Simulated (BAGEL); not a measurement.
# GaSiNH6 (SMILES N[SiH2][GaH2]) at 3 levels

Aim: a comparison of 3 runs (B3LYP/cc-pVDZ, PBE0/cc-pVDZ, RI-MP2/cc-pVDZ) of GaSiNH6. 

Program for the calculation: BAGEL 1.2.2.

26 further runs of the same task are left out: 5 that didn't finish, 21 set aside as unsound or not needed.

**1. The system as given**

GaSiNH6 has 9 atoms, charge 0, and is taken as a singlet. As SMILES, `N[SiH2][GaH2]`. Geometry: a GFN2-xTB relaxation, a rough one for these elements and not checked as a minimum. This is one conformer, not always the lowest.

Bond lengths: N1–Si2 1.735 Å, Si2–Ga3 2.411 Å, N1–H4 1.010 Å, N1–H5 1.009 Å, Si2–H6 1.475 Å, Si2–H7 1.490 Å, Ga3–H8 1.631 Å, Ga3–H9 1.620 Å. Some angles: N1–Si2–Ga3 103.4°, N1–Si2–H6 103.8°, N1–Si2–H7 114.3°, Ga3–Si2–H6 115.5°, Ga3–Si2–H7 113.6°, Si2–N1–H4 118.1°, Si2–N1–H5 119.3°, Si2–Ga3–H8 126.0°, Si2–Ga3–H9 128.8°, H6–Si2–H7 106.1°.

**2. A single-point energy at B3LYP/cc-pVDZ (density fitting with qzvpp-jkfit) (run 1)**

Contents of input.json:

```json
{ "bagel": [

{
  "title": "molecule",
  "basis": "cc-pvdz.json",
  "df_basis": "qzvpp-jkfit",
  "angstrom": true,
  "geometry": [
    { "atom": "N", "xyz": [   -1.030880,    0.725960,   -0.986130 ] },
    { "atom": "Si", "xyz": [    0.536880,    0.645740,   -0.247540 ] },
    { "atom": "Ga", "xyz": [    0.344230,   -1.214740,    1.273310 ] },
    { "atom": "H", "xyz": [   -1.438600,   -0.130530,   -1.331720 ] },
    { "atom": "H", "xyz": [   -1.236870,    1.477510,   -1.626930 ] },
    { "atom": "H", "xyz": [    0.695590,    1.968640,    0.385520 ] },
    { "atom": "H", "xyz": [    1.664310,    0.511690,   -1.212470 ] },
    { "atom": "H", "xyz": [    0.194170,   -2.783820,    0.854400 ] },
    { "atom": "H", "xyz": [    0.271170,   -1.200460,    2.891570 ] }
  ]
},
{
  "title": "ks",
  "xc_func": "b3lyp"
},
{
  "title": "print",
  "file": "orbitals.molden",
  "orbitals": true
}

]}
```

The basis set cc-pVDZ is read from a file made from the Basis Set Exchange's data (not shown).

On the command line:

```bash
$ BAGEL_NUM_THREADS=1 BAGEL input.json > input.out
```

What it wrote:

```text
* using 1 threads per process

  ===============================================================
  ===============================================================

  *** Geometry ***

  { "atom" : "N", "xyz" : [     -1.948081,      1.371866,     -1.863516 ] },
  { "atom" : "Si", "xyz" : [      1.014556,      1.220272,     -0.467783 ] },
  { "atom" : "Ga", "xyz" : [      0.650500,     -2.295526,      2.406207 ] },
  { "atom" : "H", "xyz" : [     -2.718560,     -0.246666,     -2.516586 ] },
  { "atom" : "H", "xyz" : [     -2.337346,      2.792089,     -3.074452 ] },
  { "atom" : "H", "xyz" : [      1.314475,      3.720190,      0.728527 ] },
  { "atom" : "H", "xyz" : [      3.145090,      0.966954,     -2.291236 ] },
  { "atom" : "H", "xyz" : [      0.366928,     -5.260657,      1.614582 ] },
  { "atom" : "H", "xyz" : [      0.512437,     -2.268541,      5.464275 ] },

  Number of auxiliary basis functions:      579

  Since a DF basis is specified, we compute 2- and 3-index integrals:
    o Being stored without compression. Storage requirement is 0.037 GB

  Number of basis functions:       89
  Number of electrons      :       58

    * METHOD: MOLECULE                             0.35

  *** Kohn-Sham DFT ***

    * Removing 15146 points whose weight is below 1.00e-10
    * Grid points: 119008

  === Nuclear Repulsion ===
   233.5308123156

       - DIIS with orbital gradients will be used.

  === KS iteration (b3lyp / cc-pvdz.json) ===
      0      -2251.07828389          0.06719564           0.51
      1      -2146.10623336          0.17989922           0.49
      2      -2228.49631627          0.06143758           0.48
      3      -2149.13409347          0.19999169           0.49
      4      -2155.73830827          0.17720753           0.48
      5      -2157.02214820          0.17448056           0.49
      6      -2159.38609276          0.16983761           0.49
      7      -2150.68113900          0.19653418           0.47
      8      -2151.43355048          0.10673930           0.48
      9      -2173.00349806          0.12103765           0.49
     10      -2265.57859454          0.05418429           0.49
     11      -2269.34567387          0.06503613           0.50
     12      -2272.28158752          0.02338983           0.49
     13      -2272.70828827          0.00484920           0.49
     14      -2272.72678243          0.00257504           0.49
     15      -2272.73355348          0.00043996           0.49
     16      -2272.73374253          0.00010829           0.49
     17      -2272.73375278          0.00002809           0.49
     18      -2272.73375332          0.00000600           0.50
     19      -2272.73375334          0.00000311           0.50
     20      -2272.73375334          0.00000083           0.49
     21      -2272.73375334          0.00000020           0.50
     22      -2272.73375334          0.00000006           0.49
     23      -2272.73375334          0.00000001           0.50
     24      -2272.73375334          0.00000000           0.49
    * SCF iteration converged.

    * Permanent dipole moment:
           (    0.173484,    -0.199867,     0.612804) a.u.

    * METHOD: KS                                  12.89

    * METHOD: PRINT                                0.01

  ===============================================================
```

Wall time 14 s (1 thread of Arm Neoverse V2, shared host); peak memory 0.53 GiB.

**3. A single-point energy at PBE0/cc-pVDZ (density fitting with qzvpp-jkfit) (run 2)**

Contents of input.json:

```json
{ "bagel" : [

{
  "title" : "molecule",
  "basis" : "cc-pvdz.json",
  "df_basis" : "qzvpp-jkfit",
  "angstrom" : "true",
  "geometry" : [
    { "atom" : "N", "xyz" : [   -1.030880,    0.725960,   -0.986130 ] },
    { "atom" : "Si", "xyz" : [    0.536880,    0.645740,   -0.247540 ] },
    { "atom" : "Ga", "xyz" : [    0.344230,   -1.214740,    1.273310 ] },
    { "atom" : "H", "xyz" : [   -1.438600,   -0.130530,   -1.331720 ] },
    { "atom" : "H", "xyz" : [   -1.236870,    1.477510,   -1.626930 ] },
    { "atom" : "H", "xyz" : [    0.695590,    1.968640,    0.385520 ] },
    { "atom" : "H", "xyz" : [    1.664310,    0.511690,   -1.212470 ] },
    { "atom" : "H", "xyz" : [    0.194170,   -2.783820,    0.854400 ] },
    { "atom" : "H", "xyz" : [    0.271170,   -1.200460,    2.891570 ] }
  ]
},
{
  "title" : "ks",
  "xc_func" : "pbe0"
},
{
  "title" : "print",
  "file" : "orbitals.molden",
  "orbitals" : "true"
}

]}
```

The basis set cc-pVDZ is read from a file made from the Basis Set Exchange's data (not shown).

On the command line:

```bash
$ BAGEL_NUM_THREADS=1 BAGEL input.json > input.out
```

What it wrote:

```text
* using 1 threads per process

  ===============================================================
  ===============================================================

  *** Geometry ***

  { "atom" : "N", "xyz" : [     -1.948081,      1.371866,     -1.863516 ] },
  { "atom" : "Si", "xyz" : [      1.014556,      1.220272,     -0.467783 ] },
  { "atom" : "Ga", "xyz" : [      0.650500,     -2.295526,      2.406207 ] },
  { "atom" : "H", "xyz" : [     -2.718560,     -0.246666,     -2.516586 ] },
  { "atom" : "H", "xyz" : [     -2.337346,      2.792089,     -3.074452 ] },
  { "atom" : "H", "xyz" : [      1.314475,      3.720190,      0.728527 ] },
  { "atom" : "H", "xyz" : [      3.145090,      0.966954,     -2.291236 ] },
  { "atom" : "H", "xyz" : [      0.366928,     -5.260657,      1.614582 ] },
  { "atom" : "H", "xyz" : [      0.512437,     -2.268541,      5.464275 ] },

  Number of auxiliary basis functions:      579

  Since a DF basis is specified, we compute 2- and 3-index integrals:
    o Being stored without compression. Storage requirement is 0.037 GB

  Number of basis functions:       89
  Number of electrons      :       58

    * METHOD: MOLECULE                             0.35

  *** Kohn-Sham DFT ***

    * Removing 15146 points whose weight is below 1.00e-10
    * Grid points: 119008

  === Nuclear Repulsion ===
   233.5308123156

       - DIIS with orbital gradients will be used.

  === KS iteration (pbe0 / cc-pvdz.json) ===
      0      -2250.62832645          0.06694520           0.46
      1      -2145.96494025          0.17972356           0.45
      2      -2228.15615468          0.06139941           0.45
      3      -2150.17067759          0.19391850           0.47
      4      -2156.74012002          0.17176977           0.48
      5      -2158.09933426          0.16911300           0.47
      6      -2160.15654484          0.16567249           0.46
      7      -2152.23115926          0.18794080           0.47
      8      -2151.21056397          0.10636790           0.47
      9      -2176.75542654          0.19439482           0.47
     10      -2259.98444370          0.06977612           0.47
     11      -2270.16990862          0.03385500           0.47
     12      -2266.68322688          0.05652393           0.48
     13      -2272.12915561          0.01067077           0.47
     14      -2272.17191264          0.00851373           0.46
     15      -2272.21223400          0.00197348           0.47
     16      -2272.21645878          0.00055527           0.47
     17      -2272.21673850          0.00023602           0.47
     18      -2272.21677965          0.00003430           0.47
     19      -2272.21678056          0.00000842           0.48
     20      -2272.21678059          0.00000299           0.50
     21      -2272.21678060          0.00000054           0.48
     22      -2272.21678060          0.00000015           0.48
     23      -2272.21678060          0.00000005           0.47
     24      -2272.21678060          0.00000002           0.49
     25      -2272.21678060          0.00000001           0.48
    * SCF iteration converged.

    * Permanent dipole moment:
           (    0.176155,    -0.182330,     0.603195) a.u.

    * METHOD: KS                                  12.89

    * METHOD: PRINT                                0.01

  ===============================================================
```

Run time: 14 s. Hardware: 1 thread of Arm Neoverse V2, shared host; peak memory 0.53 GiB.

**4. A single-point energy at RI-MP2/cc-pVDZ (density fitting with qzvpp-jkfit) (run 3)**

Changes to input.json since step 3:

```diff
@@ -6,3 +6,3 @@
   "df_basis" : "qzvpp-jkfit",
-  "angstrom" : "true",
+  "angstrom" : true,
   "geometry" : [
@@ -19,11 +19,4 @@
 },
-{
-  "title" : "ks",
-  "xc_func" : "pbe0"
-},
-{
-  "title" : "print",
-  "file" : "orbitals.molden",
-  "orbitals" : "true"
-}
+{ "title" : "hf" },
+{ "title" : "mp2", "ncore" : 15 }
```

The basis set cc-pVDZ is read from a file made from the Basis Set Exchange's data (not shown).

On the command line:

```bash
$ BAGEL_NUM_THREADS=1 BAGEL input.json > input.out
```

What it wrote:

```text
* using 1 threads per process

  ===============================================================
  ===============================================================

  *** Geometry ***

  { "atom" : "N", "xyz" : [     -1.948081,      1.371866,     -1.863516 ] },
  { "atom" : "Si", "xyz" : [      1.014556,      1.220272,     -0.467783 ] },
  { "atom" : "Ga", "xyz" : [      0.650500,     -2.295526,      2.406207 ] },
  { "atom" : "H", "xyz" : [     -2.718560,     -0.246666,     -2.516586 ] },
  { "atom" : "H", "xyz" : [     -2.337346,      2.792089,     -3.074452 ] },
  { "atom" : "H", "xyz" : [      1.314475,      3.720190,      0.728527 ] },
  { "atom" : "H", "xyz" : [      3.145090,      0.966954,     -2.291236 ] },
  { "atom" : "H", "xyz" : [      0.366928,     -5.260657,      1.614582 ] },
  { "atom" : "H", "xyz" : [      0.512437,     -2.268541,      5.464275 ] },

  Number of auxiliary basis functions:      579

  Since a DF basis is specified, we compute 2- and 3-index integrals:
    o Being stored without compression. Storage requirement is 0.037 GB

  Number of basis functions:       89
  Number of electrons      :       58

    * METHOD: MOLECULE                             0.34

  *** RHF ***

  === Nuclear Repulsion ===
   233.5308123156

      * DIIS with orbital gradients will be used.

  === RHF iteration (cc-pvdz.json) ===
      0      -2269.89020965          0.01518125           0.12
      1      -2270.02597231          0.00985464           0.12
      2      -2270.08304510          0.00125849           0.12
      3      -2270.08470752          0.00020310           0.12
      4      -2270.08474221          0.00005614           0.12
      5      -2270.08474555          0.00001286           0.12
      6      -2270.08474583          0.00000430           0.12
      7      -2270.08474586          0.00000142           0.12
      8      -2270.08474586          0.00000033           0.12
      9      -2270.08474586          0.00000008           0.12
     10      -2270.08474586          0.00000002           0.12
     11      -2270.08474586          0.00000001           0.11
    * SCF iteration converged.

    * Permanent dipole moment:
           (    0.106466,    -0.200030,     0.623383) a.u.

    * METHOD: HF                                   1.71

  *** RHF ***

  === Nuclear Repulsion ===
   233.5308123156

      * DIIS with orbital gradients will be used.

  === RHF iteration (cc-pvdz.json) ===
      0      -2270.08474586          0.00000000           0.12
    * SCF iteration converged.

    * Permanent dipole moment:
           (    0.106466,    -0.200030,     0.623383) a.u.

  === DF-MP2 calculation ===

    * freezing 15 orbitals
    * 3-index integral transformation done
    * assembly done

      MP2 correlation energy:   -0.3601125393      0.06

      MP2 total energy:       -2270.4448584027

    * METHOD: MP2                                  0.31

  ===============================================================
```

Wall time 2.5 s (1 thread of Arm Neoverse V2, shared host); peak memory 0.15 GiB.

**5. All runs side by side**

```csv
run,level,frozen core orbitals,energy (Eh),dipole moment (D),HOMO energy (eV),LUMO energy (eV),wall time
1,B3LYP/cc-pVDZ (density fitting with qzvpp-jkfit),–,-2272.733753,1.70,-6.82,-2.21,14 s
2,PBE0/cc-pVDZ (density fitting with qzvpp-jkfit),–,-2272.216781,1.66,-7.07,-1.98,14 s
3,RI-MP2/cc-pVDZ (density fitting with qzvpp-jkfit),15,-2270.444858,–,–,–,2.5 s
```

**6. What came out**

| quantity | value |
| --- | --- |
| run 3: total energy | -2270.44486 Eh |
| run 3: correlation energy (15 core orbitals frozen) | -360.1 mEh |

In words: Totals of different functionals can't be ranked against each other. All runs together took 30 s, the longest 14 s.
